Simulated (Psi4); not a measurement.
**r2SCAN/6-31G(d) (spherical functions) run of CH6AlNO (SMILES [CH3][Al]([NH2])[OH])**

What is the energy change on altering one bond length of CH6AlNO at r2SCAN/6-31G* (spherical functions)? 

The calculation is run with Psi4 1.11.

14 further runs of the same task are left out: 13 that didn't finish, 1 set aside as unsound or not needed.

### 1 The molecule

The species is CH6AlNO (10 atoms), meant as a singlet with charge 0. SMILES: `[CH3][Al]([NH2])[OH]`. The shape is that of a PBE0-D4/def2-TZVP optimisation. This is one conformer, not always the lowest.

Bond lengths: C1–Al2 1.941 Å, Al2–N3 1.771 Å, Al2–O4 1.701 Å, C1–H5 1.094 Å, C1–H6 1.094 Å, C1–H7 1.093 Å, N3–H8 1.007 Å, N3–H9 1.006 Å, O4–H10 0.955 Å. Some angles: C1–Al2–N3 121.8°, C1–Al2–O4 118.1°, N3–Al2–O4 120.1°, Al2–C1–H5 111.0°, Al2–C1–H6 110.9°, Al2–C1–H7 112.4°, Al2–N3–H8 123.8°, Al2–N3–H9 126.3°, Al2–O4–H10 124.7°, H5–C1–H6 106.7°.

### 2 Energy and forces at r2SCAN/6-31G(d) (spherical functions)

Input file ch6alno.dat:

```
memory 2200 mb

molecule m {
  0 1
  C     -1.256300     1.059400    -0.079900
  Al     0.360100    -0.011800    -0.153900
  N      0.497500    -1.553400     0.706800
  O      1.665800     0.571500    -1.074400
  H     -1.627800     1.276900    -1.085300
  H     -1.064700     2.023600     0.399900
  H     -2.058000     0.565600     0.474700
  H     -0.239800    -1.950800     1.265800
  H      1.301300    -2.159000     0.719500
  H      2.504900     0.126700    -1.170100
  symmetry c1
  no_reorient
  no_com
}

set {
  basis                6-31G*
  reference            rks
  puream               true
  e_convergence        1e-09
  d_convergence        1e-08
  scf_type             pk
  dft_radial_points    99
  dft_spherical_points 590
}

E, wfn = gradient("r2scan", return_wfn=True)
oeprop(wfn, "DIPOLE", "WIBERG_LOWDIN_INDICES", "MAYER_INDICES", title="R2SCAN")
```

Run with:

```
$ psi4 -n 1 ch6alno.dat ch6alno.out
```

ch6alno.out, shortened:

```text
[...]
  Running in c1 symmetry.
[...]
  Nuclear repulsion =  157.806078875420610
[...]
  Multiplicity = 1
[...]
  Nalpha       = 20
  Nbeta        = 20
[...]
    Number of basis functions: 72
[...]
   @RKS iter   1:  -413.36171379368182   -1.58866e-01   1.74836e-02 DIIS/ADIIS
[...]
   @RKS iter  12:  -414.06395258704947   -3.41061e-13   1.90267e-09 DIIS
[...]
    Orbital Energies [Eh]
    ---------------------
    Doubly Occupied:
       1A    -55.724917     2A    -18.931531     3A    -14.129713
       4A     -9.999467     5A     -4.033638     6A     -2.575522
       7A     -2.569710     8A     -2.567501     9A     -0.915813
      10A     -0.780582    11A     -0.633582    12A     -0.446882
      13A     -0.434464    14A     -0.373836    15A     -0.350592
      16A     -0.347899    17A     -0.274237    18A     -0.264081
      19A     -0.259046    20A     -0.212146
[...]
  @RKS Final Energy:  -414.06395258704947
   => Energetics <=
    Nuclear Repulsion Energy =            157.8060788754206101
    One-Electron Energy =                -885.0962888383801328
    Two-Electron Energy =                 355.0844871607733353
    DFT Exchange-Correlation Energy =     -41.8582297848632479
    Empirical Dispersion Energy =           0.0000000000000000
    VV10 Nonlocal Energy =                  0.0000000000000000
    Total Energy =                       -414.0639525870494708
[...]
  -Total Gradient:
     Atom            X                  Y                   Z
    ------   -----------------  -----------------  -----------------
       1       -0.001189949745     0.000765489342     0.000075112617
       2        0.003937519165    -0.001031973570    -0.001176044616
       3       -0.000210172095     0.000558216175    -0.000218450903
       4        0.000873624659    -0.007321303014     0.004028211519
       5        0.001340047167    -0.000706875557     0.002233969443
       6       -0.000011267884    -0.002478158265    -0.001141993409
       7        0.002521168048     0.000725540493    -0.001286805745
       8        0.003646654841     0.002123326165    -0.002854770404
       9       -0.003907068394     0.003447439323    -0.000350403801
      10       -0.006863983526     0.003979005397     0.000596683898
[...]
 Multipole Moments:
 ------------------------------------------------------------------------------------
     Multipole            Electronic (a.u.)      Nuclear  (a.u.)        Total (a.u.)
 ------------------------------------------------------------------------------------
 L = 1.  Multiply by 2.5417464519 to convert [e a0] to [Debye]
 Dipole X            :        -23.9324159           24.1285901            0.1961742
 Dipole Y            :         -0.3098461           -0.4078029           -0.7176490
 Dipole Z            :         10.7859490          -10.4373353            0.3486136
 Magnitude           :                                                    0.8216057
[...]
```

Wall time 60 s (1 thread of Intel Xeon Platinum 8259CL at 2.50GHz (Skylake/Cascade Lake), shared host); peak memory 1.4 GiB.

### 3 The distorted shape at the same level

Input file ch6alno.json:

```json
{
  "schema_name": "qcschema_input",
  "schema_version": 1,
  "molecule": {
    "schema_name": "qcschema_molecule",
    "schema_version": 2,
    "symbols": ["C", "Al", "N", "O", "H", "H", "H", "H", "H", "H"],
    "geometry": [-1.81245711, 1.67317674, 1.36889682, 1.24209619, -0.35109789, 1.22905708, 1.50174456, -3.26429968, 2.85554436, 3.7095116, 0.75117936, -0.51043581, -3.07609619, 2.41299129, -2.05091976, -1.45038559, 3.49525067, 2.27558741, -3.32745055, 0.74002998, 2.41693893, 0.10844949, -4.01527684, 3.91190126, 3.02070642, -4.40871782, 2.87954388, 5.29518079, -0.08937082, -0.6912826],
    "molecular_charge": 0,
    "molecular_multiplicity": 1,
    "fix_symmetry": "c1"
  },
  "driver": "gradient",
  "model": {
    "method": "r2scan",
    "basis": "6-31G*"
  },
  "keywords": {
    "reference": "rks",
    "puream": true,
    "e_convergence": 1e-09,
    "d_convergence": 1e-08,
    "scf_type": "pk",
    "dft_radial_points": 99,
    "dft_spherical_points": 590,
    "scf_properties": ["DIPOLE", "WIBERG_LOWDIN_INDICES", "LOWDIN_CHARGES"]
  }
}
```

Run with:

```
$ psi4 --qcschema ch6alno.json -n 1 --memory 2200MB
```

stdout, shortened:

```text
[...]
  Running in c1 symmetry.
[...]
  Nuclear repulsion =  155.451656596889308
[...]
  Multiplicity = 1
[...]
  Nalpha       = 20
  Nbeta        = 20
[...]
    Number of basis functions: 72
[...]
   @RKS iter   1:  -413.08950034756907   -8.91041e-02   1.81360e-02 ADIIS/DIIS
[...]
   @RKS iter  12:  -413.94029924252516   -8.24230e-12   7.33621e-09 DIIS
[...]
  @RKS Final Energy:  -413.94029924252516
   => Energetics <=
    Nuclear Repulsion Energy =            155.4516565968893076
    One-Electron Energy =                -880.1072374292391487
    Two-Electron Energy =                 352.4010455295738780
    DFT Exchange-Correlation Energy =     -41.6857639397491369
    Empirical Dispersion Energy =           0.0000000000000000
    VV10 Nonlocal Energy =                  0.0000000000000000
    Total Energy =                       -413.9402992425251568
[...]
 Multipole Moments:
 ------------------------------------------------------------------------------------
     Multipole            Electronic (a.u.)      Nuclear  (a.u.)        Total (a.u.)
 ------------------------------------------------------------------------------------
 L = 1.  Multiply by 2.5417464519 to convert [e a0] to [Debye]
 Dipole X            :          3.7250622           -3.3920872            0.3329749
 Dipole Y            :         -0.9087122            0.0816163           -0.8270959
 Dipole Z            :         -0.0275158            0.7374328            0.7099169
 Magnitude           :                                                    1.1397114
[...]
  -Total Gradient:
     Atom            X                  Y                   Z
    ------   -----------------  -----------------  -----------------
       1        0.009262667041    -0.004901094374     0.037553409774
       2        0.002885470667    -0.001247694359     0.011417204947
       3        0.002382282170    -0.000520129212    -0.000917718226
       4        0.001176696637    -0.007009705145     0.002556585062
       5       -0.023998970678     0.014201317401    -0.067555996573
       6        0.006060894252    -0.007701791421     0.010466336696
       7        0.009968070216    -0.001979685755     0.009300640288
       8        0.003507009345     0.002668717733    -0.002855690114
       9       -0.004264683147     0.002730197165    -0.000457707593
      10       -0.006858239014     0.003831874480     0.000307518943
[...]
```

Run time: 62 s. Hardware: 1 thread of Intel Xeon Platinum 8259CL at 2.50GHz (Skylake/Cascade Lake), shared host; peak memory 1.4 GiB.

### 4 Outcome

Level: r2SCAN/6-31G* (spherical functions).

| quantity | value |
| --- | --- |
| first shape: total energy | -414.06395 Eh |
| first shape: dipole moment | 2.09 D |
| first shape: HOMO energy | -5.77 eV |
| first shape: LUMO energy | 0.31 eV |
| first shape: HOMO–LUMO gap | 6.08 eV |
| first shape: largest force on an atom | 0.432 eV/Å |
| distorted shape: total energy | -413.94030 Eh |
| distorted shape: dipole moment | 2.90 D |
| distorted shape: HOMO energy | -5.93 eV |
| distorted shape: LUMO energy | -2.32 eV |
| distorted shape: HOMO–LUMO gap | 3.61 eV |
| distorted shape: largest force on an atom | 3.758 eV/Å |
| energy change with the C1–H5 bond stretched from 1.094 to 1.969 Å | 3.365 eV |

**Reading.** With the C1–H5 bond stretched from 1.094 to 1.969 Å the energy rises by 3.36 eV (78 kcal/mol). The first shape isn't relaxed at this level, so the change isn't measured from a minimum. The largest force (first shape) is 0.43 eV/Å: the shape isn't a stationary point for this species at this level.
